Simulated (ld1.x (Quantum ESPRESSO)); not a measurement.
# Md: generating and testing a TM potential, part 2 of 2

Aim: build the potential from the settings below, then test how well it stands in for the atom: other configurations, scattering, ghost states and the plane-wave cutoff that it needs.

ld1.x (Quantum ESPRESSO) 7.5; PW91, scalar-relativistic. Earlier steps stand in the parts before.

## 3. Configuration tests

The input, Md.test.in:

```
 &input
   title='Md', zed=101., rel=1, dft='PW91', iswitch=2,
   config='[Rn] 5f13 6d0 7s1.5 7p0.5'
 /
 &test
   file_pseudo='Md.UPF', nconf=8,
   configts(1)='5f13 6p6 6d0 7s1.5 7p0.5',
   configts(2)='5f13 6p6 6d0 7s2 7p0',
   configts(3)='5f13 6p6 6d0 7s1 7p0',
   configts(4)='5f13 6p6 6d0 7s0 7p0',
   configts(5)='5f13 6p6 6d0 7s0 7p1',
   configts(6)='5f13 6p6 6d1 7s1 7p0',
   configts(7)='5f13 6p6 6d0 7s1.5 7p0',
   configts(8)='5f13 6p6 6d0.5 7s1.5 7p0'
 /
```

Launch:

```
$ ld1.x < Md.test.in > Md.test.out
```

Md.test.out, the pseudopotential blocks, each with the warnings that came before it:

```text
     Warning: n=3, l=2 expected 0 nodes, found 1
     ---------------------- Testing the pseudopotential ----------------------

     Md
     scalar relativistic calculation

     atomic number is101.00   valence charge is 21.00
     dft =PW91   lsd =0 sic =0 latt =0  beta=0.20 tr2=1.0E-14
     mesh =1299 r(mesh) = 100.47204 xmin = -7.00 dx = 0.01250

     n l     nl             e AE (Ry)        e PS (Ry)    De AE-PS (Ry)
     4 3     5F   1(13.00)       -0.47652       -0.47652       -0.00000
     2 1     6P   1( 6.00)       -1.93874       -1.93875        0.00000
     3 2     6D   1( 0.00)       -0.07947       -0.07947        0.00000
     1 0     7S   1( 1.50)       -0.35166       -0.35166       -0.00000
     3 1     7P   1( 0.50)       -0.09355       -0.09227       -0.00128

     eps = 6.4E-15  iter = 17

     Etot =  -71313.073955 Ry,  -35656.536978 Ha, -970263.799890 eV
     Etotps =  -391.210553 Ry,    -195.605277 Ha,   -5322.690737 eV

     Ekin =     257.638054 Ry,     128.819027 Ha,    3505.344298 eV
     Encl =    -627.676722 Ry,    -313.838361 Ha,   -8539.976859 eV
     Ehrt =     283.915271 Ry,     141.957636 Ha,    3862.864050 eV
     Ecxc =    -137.453143 Ry,     -68.726572 Ha,   -1870.145287 eV
     (Ecc =     -93.828914 Ry,     -46.914457 Ha,   -1276.607404 eV)
     Epseu=    -167.634013 Ry,     -83.817007 Ha,   -2280.776939 eV

     ---------------------- End of pseudopotential test ----------------------

     ---------------------- Testing the pseudopotential ----------------------

     Md
     scalar relativistic calculation

     atomic number is101.00   valence charge is 21.00
     dft =PW91   lsd =0 sic =0 latt =0  beta=0.20 tr2=1.0E-14
     mesh =1299 r(mesh) = 100.47204 xmin = -7.00 dx = 0.01250

     n l     nl             e AE (Ry)        e PS (Ry)    De AE-PS (Ry)
     4 3     5F   1(13.00)       -0.39918       -0.39932        0.00014
     2 1     6P   1( 6.00)       -1.86062       -1.85967       -0.00095
     3 2     6D   1( 0.00)       -0.03073       -0.03073        0.00000
     1 0     7S   1( 2.00)       -0.30370       -0.30305       -0.00066
     3 1     7P   1( 0.00)       -0.06247       -0.06260        0.00014

     eps = 7.0E-15  iter = 10

     Etot =  -71313.198393 Ry,  -35656.599196 Ha, -970265.492954 eV
     Etotps =  -391.335862 Ry,    -195.667931 Ha,   -5324.395649 eV
     dEtot_ae =      -0.124438 Ry
     dEtot_ps =      -0.125309 Ry,   Delta E=       0.000871 Ry

     Ekin =     257.418100 Ry,     128.709050 Ha,    3502.351677 eV
     Encl =    -629.320514 Ry,    -314.660257 Ha,   -8562.341795 eV
     Ehrt =     285.512343 Ry,     142.756171 Ha,    3884.593318 eV
     Ecxc =    -137.513999 Ry,     -68.757000 Ha,   -1870.973277 eV
     (Ecc =     -93.828914 Ry,     -46.914457 Ha,   -1276.607404 eV)
     Epseu=    -167.431791 Ry,     -83.715896 Ha,   -2278.025571 eV

     ---------------------- End of pseudopotential test ----------------------

     ---------------------- Testing the pseudopotential ----------------------

     Md
     scalar relativistic calculation

     atomic number is101.00   valence charge is 21.00
     dft =PW91   lsd =0 sic =0 latt =0  beta=0.20 tr2=1.0E-14
     mesh =1299 r(mesh) = 100.47204 xmin = -7.00 dx = 0.01250

     n l     nl             e AE (Ry)        e PS (Ry)    De AE-PS (Ry)
     4 3     5F   1(13.00)       -0.90941       -0.90899       -0.00042
     2 1     6P   1( 6.00)       -2.37261       -2.37282        0.00021
     3 2     6D   1( 0.00)       -0.45219       -0.45219        0.00000
     1 0     7S   1( 1.00)       -0.71348       -0.71930        0.00582  !
     3 1     7P   1( 0.00)       -0.38076       -0.38460        0.00384

     eps = 7.5E-15  iter = 17

     Etot =  -71312.694867 Ry,  -35656.347434 Ha, -970258.642140 eV
     Etotps =  -390.829195 Ry,    -195.414597 Ha,   -5317.502089 eV
     dEtot_ae =       0.379088 Ry
     dEtot_ps =       0.381359 Ry,   Delta E=      -0.002271 Ry

     Ekin =     257.792240 Ry,     128.896120 Ha,    3507.442111 eV
     Encl =    -618.581024 Ry,    -309.290512 Ha,   -8416.223580 eV
     Ehrt =     275.092344 Ry,     137.546172 Ha,    3742.822017 eV
     Ecxc =    -137.187185 Ry,     -68.593592 Ha,   -1866.526734 eV
     (Ecc =     -93.828914 Ry,     -46.914457 Ha,   -1276.607404 eV)
     Epseu=    -167.945571 Ry,     -83.972786 Ha,   -2285.015903 eV

     ---------------------- End of pseudopotential test ----------------------

     ---------------------- Testing the pseudopotential ----------------------

     Md
     scalar relativistic calculation

     atomic number is101.00   valence charge is 21.00
     dft =PW91   lsd =0 sic =0 latt =0  beta=0.20 tr2=1.0E-14
     mesh =1299 r(mesh) = 100.47204 xmin = -7.00 dx = 0.01250

     n l     nl             e AE (Ry)        e PS (Ry)    De AE-PS (Ry)
     4 3     5F   1(13.00)       -1.49940       -1.49243       -0.00697  !
     2 1     6P   1( 6.00)       -2.96145       -2.95947       -0.00198
     3 2     6D   1( 0.00)       -0.96277       -0.96277        0.00000
     1 0     7S   1( 0.00)       -1.18667       -1.18906        0.00239
     3 1     7P   1( 0.00)       -0.75328       -0.77041        0.01713  !

     eps = 4.3E-16  iter =  9

     Etot =  -71311.751323 Ry,  -35655.875662 Ha, -970245.804566 eV
     Etotps =  -389.880782 Ry,    -194.940391 Ha,   -5304.598278 eV
     dEtot_ae =       1.322632 Ry
     dEtot_ps =       1.329771 Ry,   Delta E=      -0.007139 Ry

     Ekin =     258.279174 Ry,     129.139587 Ha,    3514.067179 eV
     Encl =    -606.238675 Ry,    -303.119337 Ha,   -8248.297367 eV
     Ehrt =     263.661262 Ry,     131.830631 Ha,    3587.294213 eV
     Ecxc =    -136.851528 Ry,     -68.425764 Ha,   -1861.959888 eV
     (Ecc =     -93.828914 Ry,     -46.914457 Ha,   -1276.607404 eV)
     Epseu=    -168.731015 Ry,     -84.365508 Ha,   -2295.702416 eV

     ---------------------- End of pseudopotential test ----------------------

     ---------------------- Testing the pseudopotential ----------------------

     Md
     scalar relativistic calculation

     atomic number is101.00   valence charge is 21.00
     dft =PW91   lsd =0 sic =0 latt =0  beta=0.20 tr2=1.0E-14
     mesh =1299 r(mesh) = 100.47204 xmin = -7.00 dx = 0.01250

     n l     nl             e AE (Ry)        e PS (Ry)    De AE-PS (Ry)
     4 3     5F   1(13.00)       -1.04738       -1.04220       -0.00518  !
     2 1     6P   1( 6.00)       -2.51077       -2.51029       -0.00048
     3 2     6D   1( 0.00)       -0.55047       -0.55047        0.00000
     1 0     7S   1( 0.00)       -0.79551       -0.79884        0.00333
     3 1     7P   1( 1.00)       -0.44917       -0.44905       -0.00013

     eps = 3.1E-16  iter = 13

     Etot =  -71312.353972 Ry,  -35656.176986 Ha, -970254.004018 eV
     Etotps =  -390.487164 Ry,    -195.243582 Ha,   -5312.848526 eV
     dEtot_ae =       0.719983 Ry
     dEtot_ps =       0.723389 Ry,   Delta E=      -0.003406 Ry

     Ekin =     258.353724 Ry,     129.176862 Ha,    3515.081490 eV
     Encl =    -615.711878 Ry,    -307.855939 Ha,   -8377.186871 eV
     Ehrt =     272.417343 Ry,     136.208671 Ha,    3706.426763 eV
     Ecxc =    -137.103041 Ry,     -68.551520 Ha,   -1865.381900 eV
     (Ecc =     -93.828914 Ry,     -46.914457 Ha,   -1276.607404 eV)
     Epseu=    -168.443312 Ry,     -84.221656 Ha,   -2291.788010 eV

     ---------------------- End of pseudopotential test ----------------------

     BEWARE! Errors in PS-KS equations
     ---------------------- Testing the pseudopotential ----------------------

     Md
     scalar relativistic calculation

     atomic number is101.00   valence charge is 21.00
     dft =PW91   lsd =0 sic =0 latt =0  beta=0.20 tr2=1.0E-14
     mesh =1299 r(mesh) = 100.47204 xmin = -7.00 dx = 0.01250

     n l     nl             e AE (Ry)        e PS (Ry)    De AE-PS (Ry)
     4 3     5F   1(13.00)       -0.41876       -0.90899        0.49022  !
     2 1     6P   1( 6.00)       -1.88079       -2.37282        0.49203  !
     3 2     6D   1( 1.00)       -0.05177       -0.05177        0.00000
     1 0     7S   1( 1.00)       -0.32463       -0.71930        0.39468  !
     3 1     7P   1( 0.00)       -0.08133       -0.06936       -0.01197  !

     eps = 8.8E-15  iter = 25

     Etot =  -71312.926318 Ry,  -35656.463159 Ha, -970261.791179 eV
     Etotps =  -390.880967 Ry,    -195.440483 Ha,   -5318.206482 eV
     dEtot_ae =       0.147638 Ry
     dEtot_ps =       0.329587 Ry,   Delta E=      -0.181949 Ry

     Ekin =     257.740469 Ry,     128.870235 Ha,    3506.737730 eV
     Encl =    -618.581022 Ry,    -309.290511 Ha,   -8416.223559 eV
     Ehrt =     275.092343 Ry,     137.546172 Ha,    3742.822000 eV
     Ecxc =    -137.187185 Ry,     -68.593592 Ha,   -1866.526734 eV
     (Ecc =     -93.828914 Ry,     -46.914457 Ha,   -1276.607404 eV)
     Epseu=    -167.945572 Ry,     -83.972786 Ha,   -2285.015920 eV

     ---------------------- End of pseudopotential test ----------------------

     ---------------------- Testing the pseudopotential ----------------------

     Md
     scalar relativistic calculation

     atomic number is101.00   valence charge is 21.00
     dft =PW91   lsd =0 sic =0 latt =0  beta=0.20 tr2=1.0E-14
     mesh =1299 r(mesh) = 100.47204 xmin = -7.00 dx = 0.01250

     n l     nl             e AE (Ry)        e PS (Ry)    De AE-PS (Ry)
     4 3     5F   1(13.00)       -0.64300       -0.64356        0.00056
     2 1     6P   1( 6.00)       -2.10545       -2.10556        0.00011
     3 2     6D   1( 0.00)       -0.22831       -0.22831        0.00000
     1 0     7S   1( 1.50)       -0.50164       -0.50443        0.00278
     3 1     7P   1( 0.00)       -0.21292       -0.21418        0.00125

     eps = 6.5E-15  iter = 11

     Etot =  -71312.997872 Ry,  -35656.498936 Ha, -970262.764722 eV
     Etotps =  -391.134636 Ry,    -195.567318 Ha,   -5321.657821 eV
     dEtot_ae =       0.076083 Ry
     dEtot_ps =       0.075918 Ry,   Delta E=       0.000166 Ry

     Ekin =     257.587796 Ry,     128.793898 Ha,    3504.660506 eV
     Encl =    -624.178915 Ry,    -312.089457 Ha,   -8492.386769 eV
     Ehrt =     280.463900 Ry,     140.231950 Ha,    3815.905752 eV
     Ecxc =    -137.353638 Ry,     -68.676819 Ha,   -1868.791454 eV
     (Ecc =     -93.828914 Ry,     -46.914457 Ha,   -1276.607404 eV)
     Epseu=    -167.653778 Ry,     -83.826889 Ha,   -2281.045856 eV

     ---------------------- End of pseudopotential test ----------------------

     BEWARE! Errors in PS-KS equations
     ---------------------- Testing the pseudopotential ----------------------

     Md
     scalar relativistic calculation

     atomic number is101.00   valence charge is 21.00
     dft =PW91   lsd =0 sic =0 latt =0  beta=0.20 tr2=1.0E-14
     mesh =1299 r(mesh) = 100.47204 xmin = -7.00 dx = 0.01250

     n l     nl             e AE (Ry)        e PS (Ry)    De AE-PS (Ry)
     4 3     5F   1(13.00)       -0.41188       -0.64356        0.23169  !
     2 1     6P   1( 6.00)       -1.87362       -2.10556        0.23194  !
     3 2     6D   1( 0.50)       -0.04375       -0.04375        0.00000
     1 0     7S   1( 1.50)       -0.31618       -0.50443        0.18825  !
     3 1     7P   1( 0.00)       -0.07444       -0.06761       -0.00683  !

     eps = 8.4E-15  iter = 20

     Etot =  -71313.062498 Ry,  -35656.531249 Ha, -970263.644005 eV
     Etotps =  -391.156512 Ry,    -195.578256 Ha,   -5321.955462 eV
     dEtot_ae =       0.011457 Ry
     dEtot_ps =       0.054042 Ry,   Delta E=      -0.042584 Ry

     Ekin =     257.565921 Ry,     128.782961 Ha,    3504.362882 eV
     Encl =    -624.178914 Ry,    -312.089457 Ha,   -8492.386757 eV
     Ehrt =     280.463899 Ry,     140.231949 Ha,    3815.905741 eV
     Ecxc =    -137.353639 Ry,     -68.676819 Ha,   -1868.791455 eV
     (Ecc =     -93.828914 Ry,     -46.914457 Ha,   -1276.607404 eV)
     Epseu=    -167.653779 Ry,     -83.826890 Ha,   -2281.045873 eV

     ---------------------- End of pseudopotential test ----------------------
```

2 tests gave no usable energy difference (5f13 6p6 6d1 7s1 7p0; 5f13 6p6 6d0.5 7s1.5 7p0).

Energies count from the reference configuration 5f13 6p6 6d0 7s1.5 7p0.5; the error is all-electron less pseudo.

| valence configuration | charge | ΔE all-electron (eV) | error AE − PS (meV) |
| --- | --- | --- | --- |
| 5f13 6p6 6d0 7s2 7p0 | 0 | -1.693 | +12 |
| 5f13 6p6 6d0 7s1 7p0 | +1 | 5.158 | -31 |
| 5f13 6p6 6d0 7s0 7p0 | +2 | 17.995 | -97 |
| 5f13 6p6 6d0 7s0 7p1 | +1 | 9.796 | -46 |
| 5f13 6p6 6d0 7s1.5 7p0 | +0.5 | 1.035 | +2.3 |

## 4. Does it scatter like the atom?

Taken from the files of the generation run. The phase is arctan(r·u′/u) with u = r·R, unwrapped, with energies in Ry. A pole is an energy at which the radial function vanishes at the test radius. The pseudo phase is shifted by a multiple of π to meet the all-electron one at the reference energy. Levels narrower than the energy grid can be missing from the poles. n/a: a narrow level or a reset projector energy made the automatic matching unsafe. The last column is the largest difference on the grid between −1 and +1 Ry.

| channel | radius (bohr) | reference (Ry) | poles AE | poles PS | window around the reference with phases within 0.05 rad (Ry) | largest difference near zero (rad) |
| --- | --- | --- | --- | --- | --- | --- |
| s | 2.69 | -0.35 | 2.95 | -1.87, 2.52 | -1.7 to 2.9 | 0.007 |
| p | 2.69 | -1.94 | -1.66 | -1.66 | below 1.0 | 0.035 |
| d | 2.69 | -0.08 | 1.31 | 1.33 | n/a | n/a |
| f | 2.69 | -0.48 | -0.41, 4.85 | -0.41 | below 1.5 | 0.010 |

Phases (rad) along the scan:

```csv
E (Ry),p AE,p PS,d AE,d PS
-4.00,1.348,1.348,1.378,4.519
-3.52,1.318,1.319,1.363,4.503
-3.04,1.266,1.267,1.345,4.476
-2.56,1.125,1.126,1.321,1.325
-2.08,-0.617,-0.616,1.288,1.290
-1.60,-1.598,-1.597,1.236,1.237
-1.12,-1.722,-1.720,1.142,1.144
-0.64,-1.793,-1.789,0.920,0.921
-0.16,-1.864,-1.858,0.066,0.067
0.32,-1.962,-1.948,-1.120,-1.118
0.80,-2.134,-2.100,-1.439,-1.436
1.28,-2.526,-2.421,-1.565,-1.562
1.76,-3.404,-3.174,-1.643,-1.638
2.24,-4.098,-3.963,-1.709,-1.700
2.72,-4.374,-4.307,-1.780,-1.765
3.20,-4.505,-4.462,-1.877,-1.850
3.68,-4.580,-4.549,-2.054,-1.988
4.16,-4.630,-4.605,-2.498,-2.292
4.64,-4.668,-4.645,-3.546,-3.109
```

## 5. Cutoff and ghost test in a Bessel basis

A separate test, outside the generator: the pseudo-atom's Hamiltonian at the reference potential is diagonalised in spherical Bessel functions j_l(qr) that vanish at 20 bohr, with q² up to the cutoff.

All-electron valence levels (Ry): 7s -0.3517, 6p -1.9387, 7p -0.0935, 6d -0.0795, 5f -0.4765. The lowest levels of each channel (Ry) by cutoff; the last column sums, over occupied levels, occupation times the distance from the level at 400 Ry. A positive value at high cutoff is not a bound level.

```csv
cutoff (Ry),s #1,s #2,p #1,p #2,d #1,d #2,f #1,Σ f·Δε (mRy)
8,-1.4140,-0.3447,-1.8629,-0.0880,-0.1295,0.0243,0.0680,7547.7
21,-1.8898,-0.3512,-1.9314,-0.0916,-0.2451,0.0182,0.0680,7125.4
50,-1.8921,-0.3516,-1.9387,-0.0922,-0.6771,0.0060,0.0680,7080.1
90,-1.8921,-0.3517,-1.9388,-0.0922,-2.7941,-0.0759,-0.2674,2719.1
160,-1.8922,-0.3517,-1.9388,-0.0922,-2.8933,-0.0785,-0.4764,3.0
180,-1.8922,-0.3517,-1.9388,-0.0922,-2.9089,-0.0789,-0.4764,2.3
260,-1.8922,-0.3517,-1.9388,-0.0922,-2.9213,-0.0792,-0.4766,0.4
350,-1.8922,-0.3517,-1.9388,-0.0922,-2.9259,-0.0794,-0.4766,0.0
400,-1.8922,-0.3517,-1.9388,-0.0922,-2.9271,-0.0794,-0.4766,0.0
```

The sum stays within 10 mRy from 160 Ry and within 1 mRy from 260 Ry. The sum leaves out empty levels, which can need more. Ghost test: ghost states, bound below the all-electron valence or empty levels of the same l: d at -39.8 eV, s at -25.7 eV.

## 6. What came out

The summary covers parts 1 to 2.

```
                                                quantity                                                 value
               cutoffs for 10 and 1 mRy, occupied levels                                     160 Ry and 260 Ry
                                            bound ghosts                        d at -39.83 eV, s at -25.74 eV
                       largest miss of a reference level                                           17 meV (7p)
                            largest test error (AE − PS)  -97 meV, for 5f13 6p6 6d0 7s0 7p0 (2 tests unsolved)
largest phase difference near zero energy, channels read                                             0.035 rad
```

**Reading.** A bound ghost (d, s) makes it unfit for use: electrons can fall into a state that the atom doesn't have. The worst unpolarised test, 5f13 6p6 6d0 7s0 7p0, is off by 97 meV on 18.0 eV; by total energies transferability rates as fair where solved. Of the tests 2 gave no usable energy difference, which is a warning in itself. By its cutoff, 160 Ry for the looser tolerance, it is very hard. The slowest occupied level is 5f: taken alone it needs 160 Ry to come within 1 mRy, against 30 Ry for 6p. Near zero energy the largest phase difference among the channels read is 0.03 rad, in the p channel. The pseudo curves have a pole with no partner nearby in the atom's: s at -1.87 Ry.

The calculation behind this needed 2.9 s (wall time) on one thread (processor not recorded).
